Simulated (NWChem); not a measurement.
**the pair GeF2···CO: a chain of runs**

Wanted: the energy (singlet GeCOF2, B97-D/6-31G*), then the energy (singlet GeF2, B97-D/6-31G*), then the energy (singlet CO, B97-D/6-31G*), then a single-point energy (singlet GeF2, B97-D/6-31G*), then a single-point energy (singlet CO, B97-D/6-31G*) of CF2GeO and its partners. 

Program for the calculation: NWChem 7.3.0.

## Step 1: The system as given

GeCOF2: 5 atoms, total charge 0, spin state singlet. The two molecules were placed rigidly side by side, at 1.1 times their contact distance; the pair isn't optimised.

Bond lengths: F1–Ge2 1.745 Å, Ge2–F3 1.745 Å, C4–O5 1.123 Å. Angles: F1–Ge2–F3 97.2°.

## Step 2: A single-point energy at B97-D/6-31G(d) (spherical functions) (run 1)

m1.nw

```
start m1
title "CF2GeO"
memory 2200 mb

geometry noautosym nocenter noautoz
  F    -0.672300   -1.080170   -0.493100
  Ge    0.641100   -0.273570    0.324600
  F     0.031200    1.353730    0.168500
  C     4.687030    0.666490   -0.246330
  O     5.135710    0.456510   -1.254530
end

basis spherical bse
  * library 6-31G*
end

dft
  xc becke97-d
  grid fine
  convergence energy 1e-08
  iterations 100
  mulliken
  noprint "final vectors analysis"
end

task dft
```

Command:

```sh
$ nwchem m1.nw > m1.out
```

Standard output, shortened:

```text
[...]
          Wavefunction type:  closed shell.
          No. of atoms     :     5
          No. of electrons :    64
[...]
          Charge           :     0
          Spin multiplicity:     1
[...]
          AO basis - number of functions:    88
[...]
              XC Information
              --------------
                   Becke 97-D Method XC Functional
                  Becke 1997-D Exchange Functional  1.000
                Becke 1997-D Correlation Potential  1.000
[...]
 d= 0,ls=0.0,diis     1  -2390.4765860493 -2.68D+03  2.98D-02  1.36D+00     1.9
[...]
 d= 0,ls=0.0,diis    11  -2390.6492805072 -2.29D-09  3.05D-07  2.33D-09    13.0
         Total DFT energy =    -2390.649280507207
      One electron energy =    -3907.705317901449
           Coulomb energy =     1341.454642683938
    Exchange-Corr. energy =     -114.906262299956
 Nuclear repulsion energy =      290.509030593407
    Dispersion correction =       -0.001373583147
[...]
      Total Density - Mulliken Population Analysis
     ---------------------------------------------
    Atom       Charge   Shell Charges
 -----------   ------   -------------------------------------------------------
    1 F    9     9.36   2.00  0.94  3.29  1.03  2.09  0.01
    2 Ge  32    31.29   2.00  2.00  6.00  2.00  5.99  1.61  1.09  0.29  0.15  6.92  2.88  0.36
    3 F    9     9.36   2.00  0.94  3.29  1.03  2.09  0.01
    4 C    6     5.86   2.00  0.80  1.58  0.99  0.41  0.07
    5 O    8     8.13   2.00  0.96  2.87  0.86  1.41  0.03
[...]
```

Run time: 14 s. Hardware: 1 thread of AMD EPYC 9R14 (Zen 4), shared host; peak memory 0.12 GiB.

## Step 3: GeF2: the energy at B97-D/6-31G(d) (spherical functions) (run 2)

job.nw

```
START job
memory stack 880 mb heap 220 mb global 1100 mb

GEOMETRY noautosym nocenter noautoz
F    -0.672300   -1.080170   -0.493100
Ge    0.641100   -0.273570    0.324600
F     0.031200    1.353730    0.168500
END

BASIS spherical bse
* library 6-31G*
END

DFT
xc becke97-d
mult 1
grid fine
convergence energy 1e-08
maxiter 100
mulliken
print low
END

TASK dft energy
```

Command:

```sh
$ nwchem job.nw > job.out
```

Standard output, shortened:

```text
[...]
 d= 0,ls=0.0,diis     1  -2277.2907082614 -2.47D+03  3.96D-02  9.46D-01     1.1
[...]
 d= 0,ls=0.0,diis    10  -2277.4116230902 -3.11D-10  3.13D-07  1.31D-09     6.8
         Total DFT energy =    -2277.411623090230
      One electron energy =    -3555.497699033978
           Coulomb energy =     1188.081683370105
    Exchange-Corr. energy =     -101.057663925994
 Nuclear repulsion energy =      191.062731442584
    Dispersion correction =       -0.000674942947
[...]
      Total Density - Mulliken Population Analysis
     ---------------------------------------------
    Atom       Charge   Shell Charges
 -----------   ------   -------------------------------------------------------
    1 F    9     9.36   2.00  0.94  3.29  1.03  2.09  0.01
    2 Ge  32    31.28   2.00  2.00  6.00  2.00  5.99  1.60  1.09  0.29  0.14  6.92  2.88  0.36
    3 F    9     9.36   2.00  0.94  3.29  1.03  2.09  0.01
[...]
```

Wall time 7.5 s (1 thread of AMD EPYC 9R14 (Zen 4), shared host); peak memory 0.11 GiB.

## Step 4: CO: the energy at B97-D/6-31G(d) (spherical functions) (run 3)

co.nw

```
start co
title "CO energy"
memory 2200 mb
geometry units angstrom noautosym nocenter noautoz
   C      4.687030     0.666490    -0.246330
   O      5.135710     0.456510    -1.254530
end
basis spherical bse
   * library 6-31G*
end
dft
   xc becke97-d
   grid fine
   convergence energy 1e-08
   maxiter 100
   mulliken
   print low
end
task dft energy
```

Command:

```sh
$ nwchem co.nw > co.out
```

Standard output, shortened:

```text
[...]
 d= 0,ls=0.0,diis     1   -113.1861674316 -1.36D+02  3.72D-02  3.99D-01     0.2
[...]
 d= 0,ls=0.0,diis     7   -113.2360306014 -3.61D-09  9.55D-07  2.23D-09     0.6
         Total DFT energy =     -113.236030601416
      One electron energy =     -198.611783480675
           Coulomb energy =       76.615213731563
    Exchange-Corr. energy =      -13.851233866308
 Nuclear repulsion energy =       22.611774692004
    Dispersion correction =       -0.000001678000
[...]
      Total Density - Mulliken Population Analysis
     ---------------------------------------------
    Atom       Charge   Shell Charges
 -----------   ------   -------------------------------------------------------
    1 C    6     5.87   2.00  0.80  1.58  1.00  0.42  0.07
    2 O    8     8.13   2.00  0.96  2.87  0.86  1.42  0.03
[...]
```

It took 1.2 s on 1 thread of AMD EPYC 9R14 (Zen 4), shared host; peak memory 0.11 GiB.

## Step 5: GeF2 among ghost functions: the energy at B97-D/6-31G(d) (spherical functions, with ghost functions) (run 4)

nw.nw

```
start nw
title "F2Ge"
memory total 2200 mb
charge 0

geometry noautosym nocenter noautoz
 F    -0.672300   -1.080170   -0.493100
 Ge    0.641100   -0.273570    0.324600
 F     0.031200    1.353730    0.168500
 bqC      4.687030     0.666490    -0.246330
 bqO      5.135710     0.456510    -1.254530
end

basis spherical bse
 F library 6-31G*
 Ge library 6-31G*
 bqC library C 6-31G*
 bqO library O 6-31G*
end

dft
 xc becke97-d
 grid fine
 convergence energy 1e-08
 iterations 100
 mulliken
 print low
end

task dft energy
```

Command:

```sh
$ nwchem nw.nw > nw.out
```

Standard output, shortened:

```text
[...]
 d= 0,ls=0.0,diis     1  -2277.2908920705 -2.47D+03  2.70D-02  9.46D-01     1.6
[...]
 d= 0,ls=0.0,diis    10  -2277.4117768141 -4.48D-10  2.19D-07  1.45D-09    10.9
         Total DFT energy =    -2277.411776814058
      One electron energy =    -3555.494247667217
           Coulomb energy =     1188.077770973115
    Exchange-Corr. energy =     -101.057356619592
 Nuclear repulsion energy =      191.062731442584
    Dispersion correction =       -0.000674942947
[...]
      Total Density - Mulliken Population Analysis
     ---------------------------------------------
    Atom       Charge   Shell Charges
 -----------   ------   -------------------------------------------------------
    1 F    9     9.36   2.00  0.94  3.29  1.03  2.09  0.01
    2 Ge  32    31.28   2.00  2.00  6.00  2.00  5.99  1.60  1.09  0.29  0.14  6.92  2.88  0.36
    3 F    9     9.36   2.00  0.94  3.29  1.03  2.09  0.01
    4 X    0     0.00  -0.00 -0.00 -0.00  0.00  0.00 -0.00
    5 X    0    -0.00  -0.00 -0.00  0.00  0.00 -0.00 -0.00
[...]
```

It took 12 s on 1 thread of AMD EPYC 9R14 (Zen 4), shared host; peak memory 0.12 GiB.

## Step 6: CO among ghost functions: a single-point energy at B97-D/6-31G(d) (spherical functions, with ghost functions) (run 5)

co.nw

```
start co
title "CO"
memory 2200 mb

geometry units atomic noautosym nocenter noautoz
  C    8.85720304   1.25948356  -0.46549624
  O    9.70508536   0.86267887  -2.37071812
  bqF     -1.270463    -2.041225    -0.931824
  bqGe     1.211503    -0.516972     0.613405
  bqF      0.058959     2.558179     0.318419
end

basis spherical bse
  C library 6-31G*
  O library 6-31G*
  bqF library F 6-31G*
  bqGe library Ge 6-31G*
end

dft
  xc becke97-d
  grid fine
  convergence energy 1e-08
  iterations 100
  mulliken
  noprint "final vectors analysis"
end

task dft
```

Command:

```sh
$ nwchem co.nw > co.out
```

Standard output, shortened:

```text
[...]
          Wavefunction type:  closed shell.
          No. of atoms     :     5
          No. of electrons :    14
[...]
          Charge           :     0
          Spin multiplicity:     1
[...]
          AO basis - number of functions:    88
[...]
              XC Information
              --------------
                   Becke 97-D Method XC Functional
                  Becke 1997-D Exchange Functional  1.000
                Becke 1997-D Correlation Potential  1.000
[...]
 d= 0,ls=0.0,diis     1   -113.1866098781 -1.36D+02  1.18D-02  4.01D-01     1.1
[...]
 d= 0,ls=0.0,diis     7   -113.2367896659 -5.88D-09  5.10D-07  4.12D-09     6.5
         Total DFT energy =     -113.236789665895
      One electron energy =     -198.592496683162
           Coulomb energy =       76.592432044463
    Exchange-Corr. energy =      -13.848496395370
 Nuclear repulsion energy =       22.611773046173
    Dispersion correction =       -0.000001678000
[...]
      Total Density - Mulliken Population Analysis
     ---------------------------------------------
    Atom       Charge   Shell Charges
 -----------   ------   -------------------------------------------------------
    1 C    6     5.86   2.00  0.80  1.58  0.99  0.41  0.07
    2 O    8     8.13   2.00  0.96  2.87  0.86  1.42  0.03
    3 X    0    -0.00   0.00  0.00  0.00 -0.00 -0.00 -0.00
    4 X    0     0.01  -0.00 -0.00 -0.00 -0.00 -0.00 -0.00 -0.00  0.00  0.01  0.00 -0.00  0.00
    5 X    0    -0.00   0.00  0.00  0.00 -0.00 -0.00 -0.00
[...]
```

It took 7.2 s on 1 thread of AMD EPYC 9R14 (Zen 4), shared host; peak memory 0.12 GiB.

## Step 7: What came out

```
                                                                                                              quantity           value
                                                                                     run 1, B97-D/6-31G*: total energy  -2390.64928 Eh
                                                                                    run 1, B97-D/6-31G*: dipole moment          2.09 D
                                                                                run 1, B97-D/6-31G*: dispersion energy    -3.61 kJ/mol
                                                                                                    GeF2: total energy  -2277.41162 Eh
                                                                                               GeF2: dispersion energy    -1.77 kJ/mol
                                                                                                      CO: total energy   -113.23603 Eh
                                                                                                 CO: dispersion energy     0.00 kJ/mol
                                                                              GeF2 among ghost functions: total energy  -2277.41178 Eh
                                                                         GeF2 among ghost functions: dispersion energy    -1.77 kJ/mol
                                                                                CO among ghost functions: total energy   -113.23679 Eh
                                                                               CO among ghost functions: dipole moment          0.22 D
                                                                           CO among ghost functions: dispersion energy     0.00 kJ/mol
              interaction energy of the rigid parts GeF2 and CO (parts in their own basis; closest atoms 4.19 Å apart)       -0.044 eV
interaction energy of the rigid parts GeF2 and CO (parts in the whole basis, counterpoise; closest atoms 4.19 Å apart)       -0.019 eV
```

In words: The interaction energy of the rigid parts GeF2 and CO (parts in their own basis; closest atoms 4.19 Å apart) is −0.04 eV (−1.0 kcal/mol): the parts attract. Without counterpoise this holds the superposition error of the basis. The interaction energy of the rigid parts GeF2 and CO (parts in the whole basis, counterpoise; closest atoms 4.19 Å apart) is −0.02 eV (−1.9 kJ/mol). The basis-set superposition error is 2.4 kJ/mol. Mulliken charges (run 1, B97-D/6-31G*) run from -0.36 on F1 to +0.71 on Ge2; they depend strongly on the basis. Mulliken charges (GeF2) run from -0.36 on F1 to +0.72 on Ge2.
